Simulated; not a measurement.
# Ta on Si(111), H-covered but for one site, underside capped with H: molecular dynamics

The plan is to see how the atoms of the slab or sheet move when hot. The start is relaxed first. Runs: 60 steps of 0.5 fs under a Langevin thermostat at 500 K; 80 steps of 0.5 fs at constant energy, with velocities drawn for 1000 K. The slab cell is 2×2, and the adsorbate is set down on it by hand.

Method: DFT PBE, plane waves, PAW, scalar-relativistic, no spin polarisation.

### Step 1. The system as given

The cell holds 24 atoms (H7Si16Ta): a = 7.679 Å, b = 7.679 Å, c = 19.869 Å, α = 90.00°, β = 90.00°, γ = 60.00°.

Coordinates:

```xyz
24
Lattice="7.6792 0.0000 0.0000 3.8396 6.6504 0.0000 0.0000 0.0000 19.8688" Properties=species:S:1:pos:R:3 pbc="T T T"
H     1.9198    1.1084    1.0000
H     5.7594    1.1084    1.0000
H     3.8396    4.4336    1.0000
H     7.6792    4.4336    1.0000
Si    1.9198    1.1084    2.5000
Si    5.7594    1.1084    2.5000
Si    3.8396    4.4336    2.5000
Si    7.6792    4.4336    2.5000
Si    0.0000    2.2168    3.2838
Si    3.8396    2.2168    3.2838
Si    1.9198    5.5420    3.2838
Si    5.7594    5.5420    3.2838
Si    0.0000    2.2168    5.6350
Si    3.8396    2.2168    5.6350
Si    1.9198    5.5420    5.6350
Si    5.7594    5.5420    5.6350
Si    0.0000    0.0000    6.4188
Si    3.8396    0.0000    6.4188
Si    1.9198    3.3252    6.4188
Si    5.7594    3.3252    6.4188
H     3.8396    0.0000    7.8688
H     1.9198    3.3252    7.8688
H     5.7594    3.3252    7.8688
Ta    6.8859    1.5449    8.7288
```

### Step 2. Relaxing the start

Input file input.yaml:

```yaml
crystal:
  lattice:
    - [7.67918, 0.0, 0.0]
    - [3.83959, 6.650365, 0.0]
    - [0.0, 0.0, 19.868765]
  atoms:
    - { symbol: H, position: [0.1666667, 0.1666667, 0.0503303] }
    - { symbol: H, position: [0.6666667, 0.1666667, 0.0503303] }
    - { symbol: H, position: [0.1666667, 0.6666667, 0.0503303] }
    - { symbol: H, position: [0.6666667, 0.6666667, 0.0503303] }
    - { symbol: Si, position: [0.1666667, 0.1666667, 0.1258256] }
    - { symbol: Si, position: [0.6666667, 0.1666667, 0.1258256] }
    - { symbol: Si, position: [0.1666667, 0.6666667, 0.1258256] }
    - { symbol: Si, position: [0.6666667, 0.6666667, 0.1258256] }
    - { symbol: Si, position: [-0.1666667, 0.3333333, 0.1652721] }
    - { symbol: Si, position: [0.3333333, 0.3333333, 0.1652721] }
    - { symbol: Si, position: [-0.1666667, 0.8333333, 0.1652721] }
    - { symbol: Si, position: [0.3333333, 0.8333333, 0.1652721] }
    - { symbol: Si, position: [-0.1666667, 0.3333333, 0.2836116] }
    - { symbol: Si, position: [0.3333333, 0.3333333, 0.2836116] }
    - { symbol: Si, position: [-0.1666667, 0.8333333, 0.2836116] }
    - { symbol: Si, position: [0.3333333, 0.8333333, 0.2836116] }
    - { symbol: Si, position: [0.0, 0.0, 0.3230581] }
    - { symbol: Si, position: [0.5, 0.0, 0.3230581] }
    - { symbol: Si, position: [0.0, 0.5, 0.3230581] }
    - { symbol: Si, position: [0.5, 0.5, 0.3230581] }
    - { symbol: H, position: [0.5, 0.0, 0.3960369] }
    - { symbol: H, position: [0.0, 0.5, 0.3960369] }
    - { symbol: H, position: [0.5, 0.5, 0.3960369] }
    - { symbol: Ta, position: [0.7805402, 0.2323027, 0.439321] }
basis:
  ecutwfc: 420.0
kpoints:
  mp_grid: { grid: [2, 2, 1] }
hamiltonian:
  xc: pbe
  pseudopotentials: { kind: paw, paw: { folder: soft_1 } }
scf:
  occupations: { method: fermi_dirac, width: 0.02 }
  lower_state_search: "off"
relax:
  f_tol: 0.08
  max_steps: 25
  adjacent_minimum: "off"
  constraints: [{ sites: [0, 1, 2, 3, 4, 5, 6, 7] }]
```

On the command line:

```console
$ dft run input.yaml --threads 1 --pin off --max-ram 3072MiB --backend cpu --events-out ev --progress --plain --runs-dir out
```

The log of the run (excerpt; [...] marks lines left out):

```text
Warning: RAYON_NUM_THREADS=1 ignored (pool sized by the plan → 1); use --threads N
[...]
Pseudopotentials: kind: paw
Pseudopotential: H, paw, valence charge 1, recommended cutoff 420 eV (normal), <dir>
Pseudopotential: Si, paw, valence charge 4, recommended cutoff 420 eV (normal), <dir>
Pseudopotential: Ta, paw, valence charge 13, recommended cutoff 420 eV (normal), <dir>
Functional definition: PBE
[...]
Crystal: 24 atoms, lattice volume = 1014.685 Å³
Basis set: ecut = 420 eV, 19789 PW (Γ), exchange–correlation on 108×108×270 points (8 copies of the dense FFT grid, shifted against one another)
Bands: 66, of which v1, the nominal top of the filled ones, is band 42 counted from 1 (41 counted from 0)
Symmetry: 1 space group operations
Space group: P1 (ITA 1), of the structure as read, at distance tolerance 1.0e-4 Å
k-points: 4
[...]
SCF iter   1: F=—  HF=-20214.801521 eV  |F-HF|=—  |Δ(HF+E_count)|=         —  Δρ=4.31e-2  dr2=6.36e1  ethr=3.10e-3  ⟨swp⟩=9.8  Hψ=1639  notcnv=0  defer=18
[...]
relax step   1: F+E_penalty+E_count = -20207.86252009 eV  Δ(F+E_penalty+E_count) = +0.000e0 eV  max|allowed force component| = 2.725e0 eV/Å  Δτ_max = 0.0000 Å  (12 SCF iters, dr2 threshold 1.00e-4 eV, accepted)
[...]
relax step   7: F+E_penalty+E_count = -20210.16000448 eV  Δ(F+E_penalty+E_count) = -1.969e-1 eV  max|allowed force component| = 4.845e-1 eV/Å  Δτ_max = 0.1990 Å  (7 SCF iters, dr2 threshold 3.78e-5 eV, accepted)
[...]
relax step   8: F+E_penalty+E_count = -20210.43838201 eV  Δ(F+E_penalty+E_count) = -2.784e-1 eV  max|allowed force component| = 6.771e-1 eV/Å  Δτ_max = 0.1971 Å  (7 SCF iters, dr2 threshold 1.00e-4 eV, accepted)
[...]
```

### Step 3. More of the same log: start relaxed

The log, continued:

```text
relax step   9: F+E_penalty+E_count = -20210.67161085 eV  Δ(F+E_penalty+E_count) = -2.332e-1 eV  max|allowed force component| = 8.353e-1 eV/Å  Δτ_max = 0.1952 Å  (6 SCF iters, dr2 threshold 1.00e-4 eV, accepted)
preconditioner: auto → LDOS  [insulator: Δε(μ)=0.124 eV  Ē_g=7.860 eV  σ=0.020 eV  W_gap=0.91  n_scr=94 (ndim 8)  ℏωp=10.2 eV  f_vac=0.541  D(μ)=2.09/eV (n_scr^D=2)  ε∞_Penn≈2.7  β→1.0]
relax step  10: F+E_penalty+E_count = -20210.77891237 eV  Δ(F+E_penalty+E_count) = -1.073e-1 eV  max|allowed force component| = 2.570e-1 eV/Å  Δτ_max = 0.1412 Å  (6 SCF iters, dr2 threshold 1.00e-4 eV, accepted)
preconditioner: auto → Resta (q_TF=auto, 1.801 Å⁻¹)  ε∞=2.7  [insulator: Δε(μ)=0.191 eV  Ē_g=7.847 eV  σ=0.020 eV  W_gap=0.98  n_scr=94 (ndim 8)  ℏωp=10.2 eV  f_vac=0.541  D(μ)=0.45/eV (n_scr^D=0)  ε∞_Penn≈2.7  vacuum switching on, ρ_ref=4.5e-3 e/Å³]
preconditioner: auto → LDOS  [insulator: Δε(μ)=0.180 eV  Ē_g=7.848 eV  σ=0.020 eV  W_gap=0.98  n_scr=94 (ndim 8)  ℏωp=10.2 eV  f_vac=0.541  D(μ)=0.59/eV (n_scr^D=2)  ε∞_Penn≈2.7  β→1.0]
relax step  11: F+E_penalty+E_count = -20210.81159858 eV  Δ(F+E_penalty+E_count) = -3.269e-2 eV  max|allowed force component| = 2.035e-1 eV/Å  Δτ_max = 0.1878 Å  (10 SCF iters, accepted)
preconditioner: auto → LDOS  [insulator: Δε(μ)=0.169 eV  Ē_g=7.824 eV  σ=0.020 eV  W_gap=0.97  n_scr=94 (ndim 8)  ℏωp=10.2 eV  f_vac=0.540  D(μ)=0.73/eV (n_scr^D=2)  ε∞_Penn≈2.7  β→1.0]
relax step  12: F+E_penalty+E_count = -20210.84412477 eV  Δ(F+E_penalty+E_count) = -3.253e-2 eV  max|allowed force component| = 1.657e-1 eV/Å  Δτ_max = 0.1328 Å  (9 SCF iters, accepted)
preconditioner: auto → LDOS  [insulator: Δε(μ)=0.145 eV  Ē_g=7.825 eV  σ=0.020 eV  W_gap=0.94  n_scr=94 (ndim 8)  ℏωp=10.2 eV  f_vac=0.540  D(μ)=1.78/eV (n_scr^D=2)  ε∞_Penn≈2.7  β→1.0]
relax step  13: F+E_penalty+E_count = -20210.93396527 eV  Δ(F+E_penalty+E_count) = -8.984e-2 eV  max|allowed force component| = 5.287e-1 eV/Å  Δτ_max = 0.1984 Å  (6 SCF iters, dr2 threshold 1.72e-5 eV, accepted)
preconditioner: auto → LDOS  [insulator: Δε(μ)=0.088 eV  Ē_g=7.835 eV  σ=0.020 eV  W_gap=0.79  n_scr=94 (ndim 8)  ℏωp=10.2 eV  f_vac=0.541  D(μ)=6.59/eV (n_scr^D=24)  ε∞_Penn≈2.7  β→1.0]
relax step  14: F+E_penalty+E_count = -20211.07795988 eV  Δ(F+E_penalty+E_count) = -1.440e-1 eV  max|allowed force component| = 6.027e-1 eV/Å  Δτ_max = 0.1969 Å  (6 SCF iters, dr2 threshold 1.00e-4 eV, accepted)
preconditioner: auto → LDOS  [insulator: Δε(μ)=0.073 eV  Ē_g=7.838 eV  σ=0.020 eV  W_gap=0.70  n_scr=94 (ndim 8)  ℏωp=10.2 eV  f_vac=0.541  D(μ)=8.99/eV (n_scr^D=38)  ε∞_Penn≈2.7  β→1.0]
relax step  15: F+E_penalty+E_count = -20211.20838449 eV  Δ(F+E_penalty+E_count) = -1.304e-1 eV  max|allowed force component| = 5.229e-1 eV/Å  Δτ_max = 0.1961 Å  (6 SCF iters, dr2 threshold 1.00e-4 eV, accepted)
preconditioner: auto → LDOS  [metal: Δε(μ)=0.033 eV  Ē_g=7.854 eV  σ=0.020 eV  W_gap=0.37  n_scr=94 (ndim 8)  ℏωp=10.2 eV  f_vac=0.541  D(μ)=14.28/eV (n_scr^D=64)  β→1.0]
relax step  16: F+E_penalty+E_count = -20211.32466269 eV  Δ(F+E_penalty+E_count) = -1.163e-1 eV  max|allowed force component| = 4.674e-1 eV/Å  Δτ_max = 0.1902 Å  (7 SCF iters, dr2 threshold 1.00e-4 eV, accepted)
preconditioner: auto → LDOS  [metal: Δε(μ)=0.038 eV  Ē_g=7.855 eV  σ=0.020 eV  W_gap=0.42  n_scr=94 (ndim 8)  ℏωp=10.2 eV  f_vac=0.540  D(μ)=14.15/eV (n_scr^D=64)  β→1.0]
relax step  17: F+E_penalty+E_count = -20211.42155683 eV  Δ(F+E_penalty+E_count) = -9.689e-2 eV  max|allowed force component| = 2.434e-1 eV/Å  Δτ_max = 0.1999 Å  (6 SCF iters, dr2 threshold 1.00e-4 eV, accepted)
preconditioner: auto → LDOS  [metal: Δε(μ)=0.040 eV  Ē_g=7.851 eV  σ=0.020 eV  W_gap=0.43  n_scr=94 (ndim 8)  ℏωp=10.2 eV  f_vac=0.539  D(μ)=13.93/eV (n_scr^D=50)  β→1.0]
relax step  18: F+E_penalty+E_count = -20211.49184546 eV  Δ(F+E_penalty+E_count) = -7.029e-2 eV  max|allowed force component| = 2.078e-1 eV/Å  Δτ_max = 0.1945 Å  (6 SCF iters, dr2 threshold 1.61e-5 eV, accepted)
preconditioner: auto → LDOS  [insulator: Δε(μ)=0.055 eV  Ē_g=7.845 eV  σ=0.020 eV  W_gap=0.58  n_scr=94 (ndim 8)  ℏωp=10.2 eV  f_vac=0.538  D(μ)=11.60/eV (n_scr^D=50)  ε∞_Penn≈2.7  β→1.0]
relax step  19: F+E_penalty+E_count = -20211.54479265 eV  Δ(F+E_penalty+E_count) = -5.295e-2 eV  max|allowed force component| = 2.517e-1 eV/Å  Δτ_max = 0.2000 Å  (7 SCF iters, dr2 threshold 1.17e-5 eV, accepted)
preconditioner: auto → LDOS  [insulator: Δε(μ)=0.081 eV  Ē_g=7.847 eV  σ=0.020 eV  W_gap=0.74  n_scr=94 (ndim 8)  ℏωp=10.2 eV  f_vac=0.538  D(μ)=8.45/eV (n_scr^D=36)  ε∞_Penn≈2.7  β→1.0]
relax step  20: F+E_penalty+E_count = -20211.59368883 eV  Δ(F+E_penalty+E_count) = -4.890e-2 eV  max|allowed force component| = 1.881e-1 eV/Å  Δτ_max = 0.1950 Å  (6 SCF iters, dr2 threshold 4.62e-5 eV, accepted)
preconditioner: auto → LDOS  [insulator: Δε(μ)=0.093 eV  Ē_g=7.845 eV  σ=0.020 eV  W_gap=0.82  n_scr=94 (ndim 8)  ℏωp=10.2 eV  f_vac=0.537  D(μ)=5.04/eV (n_scr^D=10)  ε∞_Penn≈2.7  β→1.0]
relax step  21: F+E_penalty+E_count = -20211.62041323 eV  Δ(F+E_penalty+E_count) = -2.672e-2 eV  max|allowed force component| = 1.982e-1 eV/Å  Δτ_max = 0.2000 Å  (7 SCF iters, dr2 threshold 1.98e-5 eV, accepted)
preconditioner: auto → LDOS  [insulator: Δε(μ)=0.106 eV  Ē_g=7.849 eV  σ=0.020 eV  W_gap=0.85  n_scr=94 (ndim 8)  ℏωp=10.2 eV  f_vac=0.537  D(μ)=5.18/eV (n_scr^D=12)  ε∞_Penn≈2.7  β→1.0]
relax step  22: F+E_penalty+E_count = -20211.64589124 eV  Δ(F+E_penalty+E_count) = -2.548e-2 eV  max|allowed force component| = 1.086e-1 eV/Å  Δτ_max = 0.1953 Å  (6 SCF iters, dr2 threshold 2.19e-5 eV, accepted)
preconditioner: auto → LDOS  [insulator: Δε(μ)=0.095 eV  Ē_g=7.851 eV  σ=0.020 eV  W_gap=0.82  n_scr=94 (ndim 8)  ℏωp=10.2 eV  f_vac=0.536  D(μ)=5.49/eV (n_scr^D=12)  ε∞_Penn≈2.7  β→1.0]
relax step  23: F+E_penalty+E_count = -20211.65769340 eV  Δ(F+E_penalty+E_count) = -1.180e-2 eV  max|allowed force component| = 7.614e-2 eV/Å  Δτ_max = 0.1938 Å  (9 SCF iters, accepted)
Free energy (F): -20211.657693 eV
Harris-Foulkes:  -20211.657693 eV  (|F-HF|=1.33e-8)
Internal energy: -20211.648702 eV  (E = F + TS)
E sigma→0 (E₀):  -20211.653197 eV
Entropy (-TS):   -0.008992 eV (-0.375 meV/atom)
Fermi energy:    -0.349107 eV
--- Per-component energies (eV) ---
  E_band       = -767.253607
  E_kinetic    = 1133.895237
  E_local      = -17658.978879  (includes V_loc(G=0)·N_el)
  E_nonlocal   = 357.608161
  E_hartree    = 8301.889084
  E_xc         = -1280.739345
  E_vxc        = -1069.417128  (∫ρ·V_xc dr)
  E_paw        = -16494.383897  (= ΣΔE_a)
[...]
  E_vpaw       = -134.130584  (= ΣTr[D̂ρ^β])
  E_aug_tail   = -0.006014  (compensation charges beyond the density's cutoff)
  E_ewald      = 5429.066952
  E_smearing   = -0.008992  (= −TS)
  E_closure    = -0.000000  (closes the sum)
  Σ components = -20211.657693   (vs F -20211.657693, Δ=0.00e0)
--- Forces (eV/Å), atoms counted from 1 ---
  atom   1  H      0.07440757    -0.04098055    -0.08235460
  atom   2  H     -0.08965274    -0.03795549    -0.08443281
  atom   3  H     -0.00316563    -0.01063266    -0.04136263
  atom   4  H     -0.00064527     0.08190845    -0.08540225
  atom   5  Si     0.50780007    -0.23110551    -0.09793965
  atom   6  Si    -0.50238770    -0.30648187     0.09348932
  atom   7  Si    -0.03638995    -0.00614864     0.29118498
  atom   8  Si     0.06503481     0.57011467     0.00782393
  atom   9  Si    -0.00478238    -0.00513622     0.00067031
  atom  10  Si     0.00352606    -0.04328231     0.00515930
  atom  11  Si    -0.02670876     0.02132539    -0.01105157
  atom  12  Si     0.02502132     0.01086537     0.00206582
  atom  13  Si    -0.01057057    -0.01210582     0.00044769
  atom  14  Si    -0.00633003     0.04090221    -0.00786466
  atom  15  Si     0.04785307     0.00024531     0.01672149
  atom  16  Si    -0.04084191    -0.00937578     0.00783155
  atom  17  Si     0.00452968     0.02526330     0.01852407
  atom  18  Si     0.02512323    -0.03365121    -0.03821280
  atom  19  Si     0.01040755     0.00897958     0.01659568
  atom  20  Si     0.00226857     0.01861895    -0.00072747
  atom  21  H     -0.00842078     0.00972339    -0.00318052
  atom  22  H     -0.05956713    -0.00082335    -0.06591295
  atom  23  H      0.00557971     0.00481535    -0.01810364
  atom  24  Ta     0.01788953    -0.05508060     0.07613639
  max |Σ_I F_I| component: 1.05e-4 eV/Å
--- Relaxed structure (23 steps of the walk, 23 accepted, 0 SCFs on fresh bases) ---
  F+E_penalty+E_count = -20211.65769340 eV   max|allowed force component| = 7.614e-2 eV/Å
  atoms:
    - { symbol: H, position: [0.1666667, 0.16666669999999997, 0.0503303] }
    - { symbol: H, position: [0.6666667, 0.16666669999999997, 0.0503303] }
    - { symbol: H, position: [0.1666667000000001, 0.6666666999999998, 0.0503303] }
    - { symbol: H, position: [0.6666667, 0.6666666999999998, 0.0503303] }
    - { symbol: Si, position: [0.1666667, 0.16666669999999997, 0.12582559999999998] }
    - { symbol: Si, position: [0.6666667, 0.16666669999999997, 0.12582559999999998] }
    - { symbol: Si, position: [0.1666667000000001, 0.6666666999999998, 0.12582559999999998] }
    - { symbol: Si, position: [0.6666667, 0.6666666999999998, 0.12582559999999998] }
    - { symbol: Si, position: [-0.166485514967542, 0.3333299692649979, 0.15726063454014233] }
    - { symbol: Si, position: [0.33213145929512067, 0.3349067596572946, 0.16646135840341936] }
    - { symbol: Si, position: [-0.1648182262901844, 0.8323221078700502, 0.16659490353658793] }
    - { symbol: Si, position: [0.3325887374608376, 0.8328785172318387, 0.16559686451103772] }
    - { symbol: Si, position: [-0.1655650920125796, 0.32663433528839014, 0.27102822617518707] }
    - { symbol: Si, position: [0.32337487086290156, 0.33222028460162834, 0.28680504638164833] }
    - { symbol: Si, position: [-0.16595951963418246, 0.8282769816717799, 0.286771388854611] }
    - { symbol: Si, position: [0.3288205611388658, 0.8398500090612142, 0.28537550624466507] }
    - { symbol: Si, position: [-0.005721420066443262, 0.004092354364816191, 0.32809164715680084] }
    - { symbol: Si, position: [0.5008174873852217, -0.0006077655033068915, 0.3251982720205939] }
    - { symbol: Si, position: [-0.01257181655624337, 0.49506019736096846, 0.32911230091687066] }
    - { symbol: Si, position: [0.5051061181353147, 0.4951103579835443, 0.31385467515997] }
    - { symbol: H, position: [0.5002351677181447, -0.002824032533525543, 0.40086407823826287] }
    - { symbol: H, position: [-0.0649861015462068, 0.3090171635570633, 0.4830360775212663] }
    - { symbol: H, position: [0.5561494950097702, 0.4593474151114125, 0.3957736898350329] }
    - { symbol: Ta, position: [0.844923669729979, 0.32273157037166667, 0.3973816169759375] }
```

Run time: 4.9 min. Hardware: 1 thread of Arm Neoverse V2, shared host; peak memory 1 GiB.

The steps of the relaxation:

```tsv
step	energy from step 1 (eV/cell)	largest force component (eV/Å)
1	0.0000	2.7246
2	-0.8004	2.6746
3	-1.3764	1.8190
4	-1.7330	0.9090
5	-1.9435	0.4923
6	-2.1006	0.3591
7	-2.2975	0.4845
8	-2.5759	0.6771
9	-2.8091	0.8353
10	-2.9164	0.2570
11	-2.9491	0.2035
12	-2.9816	0.1657
13	-3.0714	0.5287
14	-3.2154	0.6027
15	-3.3459	0.5229
16	-3.4621	0.4674
17	-3.5590	0.2434
18	-3.6293	0.2078
19	-3.6823	0.2517
20	-3.7312	0.1881
21	-3.7579	0.1982
22	-3.7834	0.1086
23	-3.7952	0.0761
```

Step 1 is the start. 8 atoms are held fixed.

Largest move: H22, 2.47 Å.

### Step 4. Run 1

60 steps of 0.5 fs under a Langevin thermostat at 500 K, from the relaxed start.

Input file input.yaml:

```yaml
crystal:
  lattice:
    - [7.67918, 0.0, 0.0]
    - [3.83959, 6.650365, 0.0]
    - [0.0, 0.0, 19.868765]
  atoms:
    - { symbol: H, position: [0.1666667, 0.1666667, 0.0503303] }
    - { symbol: H, position: [0.6666667, 0.1666667, 0.0503303] }
    - { symbol: H, position: [0.1666667, 0.6666667, 0.0503303] }
    - { symbol: H, position: [0.6666667, 0.6666667, 0.0503303] }
    - { symbol: Si, position: [0.1666667, 0.1666667, 0.1258256] }
    - { symbol: Si, position: [0.6666667, 0.1666667, 0.1258256] }
    - { symbol: Si, position: [0.1666667, 0.6666667, 0.1258256] }
    - { symbol: Si, position: [0.6666667, 0.6666667, 0.1258256] }
    - { symbol: Si, position: [-0.16648551, 0.33332997, 0.15726063] }
    - { symbol: Si, position: [0.33213146, 0.33490676, 0.16646136] }
    - { symbol: Si, position: [-0.16481823, 0.83232211, 0.1665949] }
    - { symbol: Si, position: [0.33258874, 0.83287852, 0.16559686] }
    - { symbol: Si, position: [-0.16556509, 0.32663434, 0.27102823] }
    - { symbol: Si, position: [0.32337487, 0.33222028, 0.28680505] }
    - { symbol: Si, position: [-0.16595952, 0.82827698, 0.28677139] }
    - { symbol: Si, position: [0.32882056, 0.83985001, 0.28537551] }
    - { symbol: Si, position: [-0.00572142, 0.00409235, 0.32809165] }
    - { symbol: Si, position: [0.50081749, -0.00060777, 0.32519827] }
    - { symbol: Si, position: [-0.01257182, 0.4950602, 0.3291123] }
    - { symbol: Si, position: [0.50510612, 0.49511036, 0.31385468] }
    - { symbol: H, position: [0.50023517, -0.00282403, 0.40086408] }
    - { symbol: H, position: [-0.0649861, 0.30901716, 0.48303608] }
    - { symbol: H, position: [0.5561495, 0.45934742, 0.39577369] }
    - { symbol: Ta, position: [0.84492367, 0.32273157, 0.39738162] }
basis:
  ecutwfc: 420.0
kpoints:
  mp_grid: { grid: [2, 2, 1] }
hamiltonian:
  xc: pbe
  pseudopotentials: { kind: paw, paw: { folder: soft_1 } }
scf:
  occupations: { method: fermi_dirac, width: 0.02 }
  lower_state_search: "off"
md:
  timestep: 0.5
  n_steps: 60
  ensemble: nvt_langevin
  temperature: 500.0
  initial_velocities: maxwell_boltzmann
  seed: 8972
  friction: 0.05
  constraints: [{ sites: [0, 1, 2, 3, 4, 5, 6, 7] }]
```

On the command line:

```console
$ dft run input.yaml --threads 1 --pin off --max-ram 3072MiB --backend cpu --events-out ev --progress --plain --runs-dir out
```

The log of the run (excerpt; [...] marks lines left out):

```text
Warning: md: disabling space-group detection — thermal motion breaks the input geometry's symmetry, so no spatial operation reduces the k-mesh or symmetrises the density; time reversal is kept, so that k and −k are solved as one point where they differ and the mesh holds both, and exact [...]
Warning: RAYON_NUM_THREADS=1 ignored (pool sized by the plan → 1); use --threads N
[...]
[... 3 set-up lines as earlier in the session ...]
[...]
[... 1 set-up line as earlier in the session ...]
k-points: 4
[...]
SCF iter   1: F=—  HF=-20216.094353 eV  |F-HF|=—  |Δ(HF+E_count)|=         —  Δρ=3.78e-2  dr2=1.52e1  ethr=3.10e-3  ⟨swp⟩=10.2  Hψ=1745  notcnv=0  defer=29
[...]
md step     0: t =     0.00 fs  T =   500.0 K  F+E_penalty+E_count = -20211.65769344 eV  E_kin = 1.034080 eV  (13 SCF iters)
[...]
md step     1: t =     0.50 fs  T =   487.9 K  F+E_penalty+E_count = -20211.65587078 eV  E_kin = 1.009062 eV  (8 SCF iters)
[...]
md step     2: t =     1.00 fs  T =   501.5 K  F+E_penalty+E_count = -20211.64937015 eV  E_kin = 1.037200 eV  (8 SCF iters)
[... from here on, the SCF cycles and remarks between the steps are left out ...]
```

### Step 5. The output, continued: dynamics from the start

The log, continued (excerpt; [...] marks lines left out):

```text
md step     3: t =     1.50 fs  T =   431.1 K  F+E_penalty+E_count = -20211.63882634 eV  E_kin = 0.891643 eV  (8 SCF iters)
[...]
md step    17: t =     8.50 fs  T =   424.0 K  F+E_penalty+E_count = -20211.36018195 eV  E_kin = 0.876972 eV  (5 SCF iters)
[...]
md step    31: t =    15.50 fs  T =   290.5 K  F+E_penalty+E_count = -20211.13314990 eV  E_kin = 0.600843 eV  (6 SCF iters)
[...]
  atom   3  H     -0.09539255    -0.00452298    -0.05489856
  atom   4  H      0.04048945     0.11438508    -0.05976359
  atom   5  Si     0.70970476    -0.07641517    -0.11784674
  atom   6  Si    -0.87124027    -0.75106908     0.38658842
  atom   7  Si     0.23357443     0.23501751     0.23109623
  atom   8  Si     0.57654895    -0.29759265     0.31116774
[...]
--- MD trajectory: 60 steps, t = 0.0 → 30.0 fs ---
  final state: T = 418.5 K   F+E_penalty+E_count = -20211.05837689 eV   E_kin = 0.865442 eV
```

Wall time 11 min (1 thread of Arm Neoverse V2, shared host); peak memory 1.2 GiB.

(Part 1 of 2 ends here.)
